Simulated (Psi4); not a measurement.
**MP3/def2-SVP (core potential) run of HfHCl3O (SMILES Cl[Hf](Cl)(Cl)O)**

What is the energy change on altering one bond length of HfHCl3O at MP3/def2-SVP (core potential)? 

The results are computed with Psi4 1.11.

1 further run of the same task is left out (set aside as unsound or not needed).

## Step 1: The system as given

HfHCl3O has 6 atoms, charge 0, and is taken as a singlet. As SMILES, `Cl[Hf](Cl)(Cl)O`. Geometry: relaxed at PBE0-D4/def2-TZVP.

Bond lengths: Cl1–Hf2 2.337 Å, Hf2–Cl3 2.337 Å, Hf2–Cl4 2.337 Å, Hf2–O5 1.881 Å, O5–H6 0.953 Å. Angles: Cl1–Hf2–Cl3 109.7°, Cl1–Hf2–Cl4 109.7°, Cl1–Hf2–O5 109.2°, Cl3–Hf2–Cl4 109.7°, Cl3–Hf2–O5 109.2°, Cl4–Hf2–O5 109.2°, Hf2–O5–H6 179.9°.

## Step 2: A single-point energy at MP3/def2-SVP (core potential)

Contents of job.in:

```
memory 2200 mb

molecule {
  Cl
  Hf 1 2.336828
  Cl 2 2.336802 1 109.73163
  Cl 2 2.33681 3 109.72529 1 -120.63448
  O 2 1.881468 3 109.21241 4 -119.68612
  H 5 0.95258 1 140.16196 2 -179.98239
  units angstrom
  symmetry c1
  no_reorient
  no_com
}

set {
  basis def2-SVP
  puream true
  e_convergence 1e-09
  d_convergence 1e-08
  scf_type pk
  num_frozen_docc 16
  mp_type conv
}

e_tot, wfn = energy("mp3", return_wfn=True)
```

The run is started by

```bash
psi4 -n 1 job.in job.out
```

job.out:

```text
[...]
    !!!  WARNING: ECP capability is in beta. Please check occupations closely.  !!!
[...]
  Running in c1 symmetry.
[...]
  Nuclear repulsion =  361.304223892507252
[...]
  Multiplicity = 1
[...]
  Nalpha       = 36
  Nbeta        = 36
[...]
    Number of basis functions: 105
[...]
   @RHF iter   1: -1501.08863037149399   -8.91884e-01   5.55639e-03 DIIS/ADIIS
[...]
   @RHF iter  12: -1501.25663389349688   -1.13687e-12   2.98516e-09 DIIS
[...]
    Orbital Energies [Eh]
    ---------------------
    Doubly Occupied:
       1A   -104.793635     2A   -104.793611     3A   -104.793608
       4A    -20.590991     5A    -10.557958     6A    -10.557955
       7A    -10.557952     8A     -8.031891     9A     -8.031883
      10A     -8.031880    11A     -8.030286    12A     -8.030283
      13A     -8.030270    14A     -8.030234    15A     -8.030231
      16A     -8.030228    17A     -2.998620    18A     -1.692866
      19A     -1.674538    20A     -1.674537    21A     -1.310775
      22A     -1.085757    23A     -1.073066    24A     -1.073064
      25A     -0.738126    26A     -0.567450    27A     -0.567450
      28A     -0.540960    29A     -0.517856    30A     -0.517854
      31A     -0.493772    32A     -0.493771    33A     -0.487921
      34A     -0.470743    35A     -0.470742    36A     -0.461954
[...]
  @RHF Final Energy: -1501.25663389349688
   => Energetics <=
    Nuclear Repulsion Energy =            361.3042238925072525
    One-Electron Energy =               -2809.4522729642503691
    Two-Electron Energy =                 946.8914151782462341
    Total Energy =                      -1501.2566338934968826
[...]
 Multipole Moments:
 ------------------------------------------------------------------------------------
     Multipole            Electronic (a.u.)      Nuclear  (a.u.)        Total (a.u.)
 ------------------------------------------------------------------------------------
 L = 1.  Multiply by 2.5417464519 to convert [e a0] to [Debye]
 Dipole X            :        -16.4195214           15.4255060           -0.9940154
 Dipole Y            :          9.3589962           -8.7926107            0.5663856
 Dipole Z            :          6.5867262           -6.1888213            0.3979048
 Magnitude           :                                                    1.2112751
[...]
	SCS-MP2 Total Energy (a.u.)        : -1502.01717742340952
	SOS-MP2 Total Energy (a.u.)        : -1501.99761944018996
[...]
	SOS-PI-MP2 Total Energy (a.u.)     : -1502.05461832839705
[...]
	MP2 Total Energy (a.u.)            : -1502.05629338984863
[...]
	SCS-MP3 Total Energy (a.u.)        : -1502.02264968343297
[...]
	MP3 Total Energy (a.u.)            : -1502.07818242994244
[...]
```

Wall time 9.3 s (1 thread of Intel Xeon 6975P-C (Granite Rapids), shared host); peak memory 0.86 GiB.

## Step 3: The distorted shape

Contents of cl3hhfo.py:

```python
import psi4

psi4.set_memory('2200 MB')
psi4.set_num_threads(1)
psi4.set_output_file('run.log', False)

mol = psi4.geometry("""
0 1
Cl     1.011720    -0.063626    -2.657942
Hf    -0.022850    -0.350510    -0.194310
Cl    -2.262380    -0.999350    -0.349730
Cl     1.185990    -1.965090     0.985740
O      0.084060     1.291990     0.717110
H      0.138420     2.124020     1.177740
symmetry c1
no_reorient
no_com
""")

psi4.set_options({
    'basis': 'def2-SVP',
    'puream': True,
    'e_convergence': 1e-09,
    'd_convergence': 1e-08,
    'scf_type': 'pk',
    'num_frozen_docc': 16,
    'mp_type': 'conv',
})

energy_value = psi4.energy("mp3")
print(f'total energy {energy_value:.8f} hartree = {energy_value * 27.211386:.5f} eV')
for k, v in sorted(psi4.core.scalar_variables().items()):
    print(f'{k:45s} {v:18.10f}')
```

The run is started by

```bash
python cl3hhfo.py
```

run.log:

```text
[...]
    !!!  WARNING: ECP capability is in beta. Please check occupations closely.  !!!
[...]
  Running in c1 symmetry.
[...]
  Nuclear repulsion =  347.778877712656765
[...]
  Multiplicity = 1
[...]
  Nalpha       = 36
  Nbeta        = 36
[...]
    Number of basis functions: 105
[...]
   @RHF iter   1: -1501.05344988618299   -1.00582e+00   5.62918e-03 DIIS/ADIIS
[...]
   @RHF iter  12: -1501.23819090212260   -5.91172e-12   4.82770e-09 DIIS
[...]
    Orbital Energies [Eh]
    ---------------------
    Doubly Occupied:
       1A   -104.808432     2A   -104.808416     3A   -104.759868
       4A    -20.607437     5A    -10.572571     6A    -10.572568
       7A    -10.518996     8A     -8.046474     9A     -8.046468
      10A     -8.044858    11A     -8.044851    12A     -8.044787
      13A     -8.044782    14A     -7.993026    15A     -7.991740
      16A     -7.991714    17A     -3.026324    18A     -1.717990
      19A     -1.700622    20A     -1.692982    21A     -1.326313
      22A     -1.095271    23A     -1.086676    24A     -1.025644
      25A     -0.754296    26A     -0.582849    27A     -0.578698
      28A     -0.548201    29A     -0.529350    30A     -0.508074
      31A     -0.494761    32A     -0.493592    33A     -0.480720
      34A     -0.467728    35A     -0.432271    36A     -0.431230
[...]
  @RHF Final Energy: -1501.23819090212260
   => Energetics <=
    Nuclear Repulsion Energy =            347.7788777126567652
    One-Electron Energy =               -2782.2929776377482085
    Two-Electron Energy =                 933.2759090229691310
    Total Energy =                      -1501.2381909021223692
[...]
 Multipole Moments:
 ------------------------------------------------------------------------------------
     Multipole            Electronic (a.u.)      Nuclear  (a.u.)        Total (a.u.)
 ------------------------------------------------------------------------------------
 L = 1.  Multiply by 2.5417464519 to convert [e a0] to [Debye]
 Dipole X            :          0.8120768           -1.0633300           -0.2512532
 Dipole Y            :         82.6243371          -81.6802030            0.9441341
 Dipole Z            :         57.6256497          -56.2948355            1.3308143
 Magnitude           :                                                    1.6509342
[...]
	SCS-MP2 Total Energy (a.u.)        : -1501.99429888180498
	SOS-MP2 Total Energy (a.u.)        : -1501.97540703699269
[...]
	SOS-PI-MP2 Total Energy (a.u.)     : -1502.03211597044424
[...]
	MP2 Total Energy (a.u.)            : -1502.03208257142933
[...]
	SCS-MP3 Total Energy (a.u.)        : -1501.99995194730695
[...]
	MP3 Total Energy (a.u.)            : -1502.05469483343722
[...]
```

Run time: 9 s. Hardware: 1 thread of Intel Xeon 6975P-C (Granite Rapids), shared host; peak memory 0.87 GiB.

## Step 4: What came out

Level: MP3/def2-SVP (core potential), 16 core orbitals frozen.

```
                                                           quantity           value
                                          first shape: total energy  -1502.07818 Eh
                   first shape: HOMO energy (Hartree–Fock orbitals)       -12.57 eV
                   first shape: LUMO energy (Hartree–Fock orbitals)         1.97 eV
                 first shape: HOMO–LUMO gap (Hartree–Fock orbitals)        14.54 eV
          first shape: correlation energy (16 core orbitals frozen)      -821.5 mEh
                                      distorted shape: total energy  -1502.05469 Eh
               distorted shape: HOMO energy (Hartree–Fock orbitals)       -11.73 eV
               distorted shape: LUMO energy (Hartree–Fock orbitals)         1.48 eV
             distorted shape: HOMO–LUMO gap (Hartree–Fock orbitals)        13.22 eV
      distorted shape: correlation energy (16 core orbitals frozen)      -816.5 mEh
energy change with the Cl1–Hf2 bond stretched from 2.337 to 2.687 Å        0.639 eV
```

**Reading.** With the Cl1–Hf2 bond stretched from 2.337 to 2.687 Å the energy rises by 0.64 eV (61.7 kJ/mol). The first shape isn't relaxed at this level, so the change isn't measured from a minimum.
